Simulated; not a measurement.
# Ge3MoRu: a trial structure relaxed, part 3 of 3

Aim: relax a trial structure of Ge3MoRu and see where it ends.

DFT PBE, scalar-relativistic, plane waves, PAW. The steps go on from the part before.

## Step 4: Spin check on a coarse mesh

input.yaml reads:

```yaml
crystal:
  lattice:
    - [5.3255051464, 0.0, 0.0]
    - [-2.6627525732, 4.6120227447, 0.0]
    - [0.0, 0.0, 4.6881352691]
  atoms:
    - { symbol: Ge, position: [0.5, 0.0, 0.0] }
    - { symbol: Ge, position: [0.0, 0.5, 0.0] }
    - { symbol: Ge, position: [0.5, 0.5, 0.0] }
    - { symbol: Mo, position: [0.0, 0.0, 0.0], spin: 1.0 }
    - { symbol: Ru, position: [0.0, 0.0, 0.5], spin: 1.0 }
basis:
  ecutwfc: 420
kpoints:
  mp_grid: { grid: [6, 6, 4] }
hamiltonian:
  xc: pbe
scf:
  occupations: { method: gaussian, width: 0.1 }
  lower_state_search: "off"
output:
  forces: true
  stress: true
  eigenvalues: true
  populations: true
magnetization:
  spin_polarized: true
```

Run with:

```console
dft run input.yaml --threads 1 --pin off --max-ram 2560MiB --backend cpu --events-out ev --progress --plain --runs-dir out
```

What it wrote, shortened:

```text
[...]
SCF converged after 24 iterations
Magnetization: 0.1951 μB (36.0975 up, 35.9025 down)
Absolute magnetization: 0.2194 μB (∫|ρ↑−ρ↓|, with the PAW one-centre terms)
Spin contamination: 0.0057 ħ² per cell (⟨S²⟩ above its minimum at these occupations)
[...]
       -0.000000       0.138009       0.000000
        0.000000       0.000000       0.118209
  P = ⅓ Tr σ = 0.1314 GPa (1.314 kbar)
--- Band table (eV; the first three rows and the last of 42) ---
[...]
--- Löwdin populations: 5 sites ---
  site symbol       q [e]    m [muB]
     0     Ge     13.9884    -0.0002
     1     Ge     13.9884    -0.0002
     2     Ge     13.9884    -0.0002
     3     Mo     13.9171     0.0106
     4     Ru     15.9122     0.1843
  spilling = 0.002852 (of n_electrons = 72.000000)
```

Run time: 28 s. Hardware: 1 thread of Arm Neoverse V2, shared host; peak memory 0.48 GiB.

By site:

```csv
atom,moment in the atom's sphere (μB),Löwdin electrons
Ge1,0.00,13.99
Ge2,0.00,13.99
Ge3,0.00,13.99
Mo4,0.01,13.92
Ru5,0.14,15.91
```

The Löwdin counts miss 0.21 of the 72 electrons, which the atomic orbitals do not span, so they are no charges.

The same cell is solved with trial moments on Mo and Ru. The largest site moment that stays is 0.14 μB and the cell's total 0.20 μB. The workflow keeps spin only above 0.25 μB on a site, so the next run goes without spin.

## Step 5: Relaxation on the finer mesh

The end of the coarse run is made exact in the group found at a tolerance of 0.06 Å and reduced to its primitive cell.

input.yaml reads:

```yaml
crystal:
  lattice:
    - [5.3255051464, 0.0, 0.0]
    - [-2.6627525732, 4.6120227447, 0.0]
    - [0.0, 0.0, 4.6881352691]
  atoms:
    - { symbol: Ge, position: [0.5, 0.0, 0.0] }
    - { symbol: Ge, position: [0.0, 0.5, 0.0] }
    - { symbol: Ge, position: [0.5, 0.5, 0.0] }
    - { symbol: Mo, position: [0.0, 0.0, 0.0] }
    - { symbol: Ru, position: [0.0, 0.0, 0.5] }
basis:
  ecutwfc: 420
kpoints:
  mp_grid: { grid: [12, 12, 8] }
hamiltonian:
  xc: pbe
scf:
  occupations: { method: gaussian, width: 0.1 }
output:
  forces: true
  stress: true
  eigenvalues: true
relax:
  adjacent_minimum: "off"
  f_tol: 0.01
  max_steps: 80
  cell: { stress_tol: 0.05 }
```

Run with:

```console
dft run input.yaml --threads 1 --pin off --max-ram 2560MiB --backend cpu --events-out ev --progress --plain --runs-dir out
```

What it wrote, shortened:

```text
Warning: RAYON_NUM_THREADS=1 ignored (pool sized by the plan → 1); use --threads N
[...]
Pseudopotentials: kind: paw
Pseudopotential: Ge, paw, valence charge 14, recommended cutoff 420 eV (normal), Ge.paw
Pseudopotential: Mo, paw, valence charge 14, recommended cutoff 420 eV (normal), Mo.paw
Pseudopotential: Ru, paw, valence charge 16, recommended cutoff 420 eV (normal), Ru.paw
Functional definition: PBE
[...]
Crystal: 5 atoms, lattice volume = 115.147 Å³
[...]
  cell:  # Å, volume = 114.4429 Å³
    - [5.3321641751079385, 0.0, 0.0]
    - [-2.6660820875539692, 4.61778963279277, 0.0]
    - [0.0, 0.0, 4.647840743078024]
  atoms:
    - { symbol: Ge, position: [0.5, -1.6007578154107463e-35, 0.0] }
    - { symbol: Ge, position: [-2.7755575615628914e-17, 0.49999999999999994, 0.0] }
    - { symbol: Ge, position: [0.5, 0.49999999999999994, 0.0] }
    - { symbol: Mo, position: [3.140428346114437e-36, 1.3647765341986997e-36, 0.0] }
    - { symbol: Ru, position: [1.3737753961885867e-36, -2.074351584847825e-36, 0.49999999999999994] }
```

It took 80 s on 1 thread of Arm Neoverse V2, shared host; peak memory 0.63 GiB.

The steps of the relaxation:

| step | E - E(step 1) (eV/cell) | largest force component (eV/Å) | pressure (GPa) | volume (Å³) |
| --- | --- | --- | --- | --- |
| 1 | 0.0000 | 0.0000 | -0.58 | 115.15 |
| 2 | -0.0061 | 0.0000 | 0.17 | 114.17 |
| 3 | -0.0062 | 0.0000 | -0.02 | 114.44 |
| 4 | -0.0060 | 0.0000 | -0.02 | 114.44 |

Step 1 is the start. Step 4 repeats the geometry before it on a plane-wave basis chosen anew for that cell, so its energy need not be comparable with the rows above.

|  | before | after | change |
| --- | --- | --- | --- |
| a (Å) | 5.326 | 5.332 | +0.1 % |
| b (Å) | 5.326 | 5.332 | +0.1 % |
| c (Å) | 4.688 | 4.648 | -0.9 % |
| volume (Å³/atom) | 23.03 | 22.89 | -0.6 % |
| shortest distance (Å) | 2.344 | 2.324 | -0.9 % |
| space group (0.01 Å) | P6/mmm | P6/mmm | same |

Forces and stress were held to the start's 24 operations: a distortion of lower symmetry was not tested.

## Step 6: Changed: ecutwfc 58.8 Ry, ecutrho_ratio 4, eigensolver.kind davidson

input.yaml, as its differences from that of step 5:

```diff
@@ -12,3 +12,4 @@
 basis:
-  ecutwfc: 420
+  ecutwfc: "58.8 Ry"
+  ecutrho_ratio: 4
 kpoints:
@@ -19,6 +20,7 @@
   occupations: { method: gaussian, width: 0.1 }
+  eigensolver: { kind: davidson }
 output:
   forces: true
+  eigenvalues: true
   stress: true
-  eigenvalues: true
 relax:
```

Run with:

```console
dft run input.yaml --threads 1 --pin off --max-ram 2560MiB --backend cpu --events-out ev --progress --plain --runs-dir out
```

What it wrote, shortened:

```text
Warning: RAYON_NUM_THREADS=1 ignored (pool sized by the plan → 1); use --threads N
[...]
Pseudopotentials: kind: paw
Pseudopotential: Ge, paw, valence charge 14, recommended cutoff 420 eV (normal), Ge.paw
Pseudopotential: Mo, paw, valence charge 14, recommended cutoff 420 eV (normal), Mo.paw
Pseudopotential: Ru, paw, valence charge 16, recommended cutoff 420 eV (normal), Ru.paw
Functional definition: PBE
[...]
Crystal: 5 atoms, lattice volume = 115.147 Å³
[...]
  cell:  # Å, volume = 114.4376 Å³
    - [5.332056921206544, 0.0, 0.0]
    - [-2.666028460603272, 4.617696748189507, 0.0]
    - [0.0, 0.0, 4.647813145369211]
  atoms:
    - { symbol: Ge, position: [0.5, -1.631207012986494e-38, 0.0] }
    - { symbol: Ge, position: [-2.7755575615628914e-17, 0.49999999999999994, 0.0] }
    - { symbol: Ge, position: [0.5, 0.49999999999999994, 0.0] }
    - { symbol: Mo, position: [1.3645866892629595e-37, 3.8061496969684857e-38, 0.0] }
    - { symbol: Ru, position: [-1.6929866231274264e-38, 1.0874713419909964e-38, 0.5] }
```

Wall time 4.2 min (1 thread of Arm Neoverse V2, shared host); peak memory 1 GiB.

```csv
run,ending,energy change,pressure (GPa),gap (eV),force (eV/Å),cycles,time
step 5,converged,0,0.0,0.00,0.00,-,80 s
variant,converged,-1.7 meV/atom,0.0,0.00,0.00,-,4.2 min
```

Changing the cutoff, numerical grids and solver moves the energy by -1.7 meV/atom. Cost: 4.2 min against 80 s.

## Step 7: Summary of results

The summary covers parts 1 to 3. Changes of volume or cell count from the first structure of part 1.

| quantity | value |
| --- | --- |
| symmetry at the end (tolerance 0.05 Å) | space group P6/mmm (No. 191) |
| conventional cell | a = 5.332 Å, b = 5.332 Å, c = 4.648 Å, α = 90.00°, β = 90.00°, γ = 120.00° |
| volume | 22.89 Å³/atom |
| energy over the elements | +1.00 eV/atom |
| gap on the mesh | none (metal) |

The space group P6/mmm (No. 191) is kept, and the volume per atom grows by 9.5 % from the first guess. The formation energy is positive, so the separate elements lie lower. No finished test with a distortion of lower symmetry is shown, so the end may be a saddle point. Other magnetic orders were not searched.
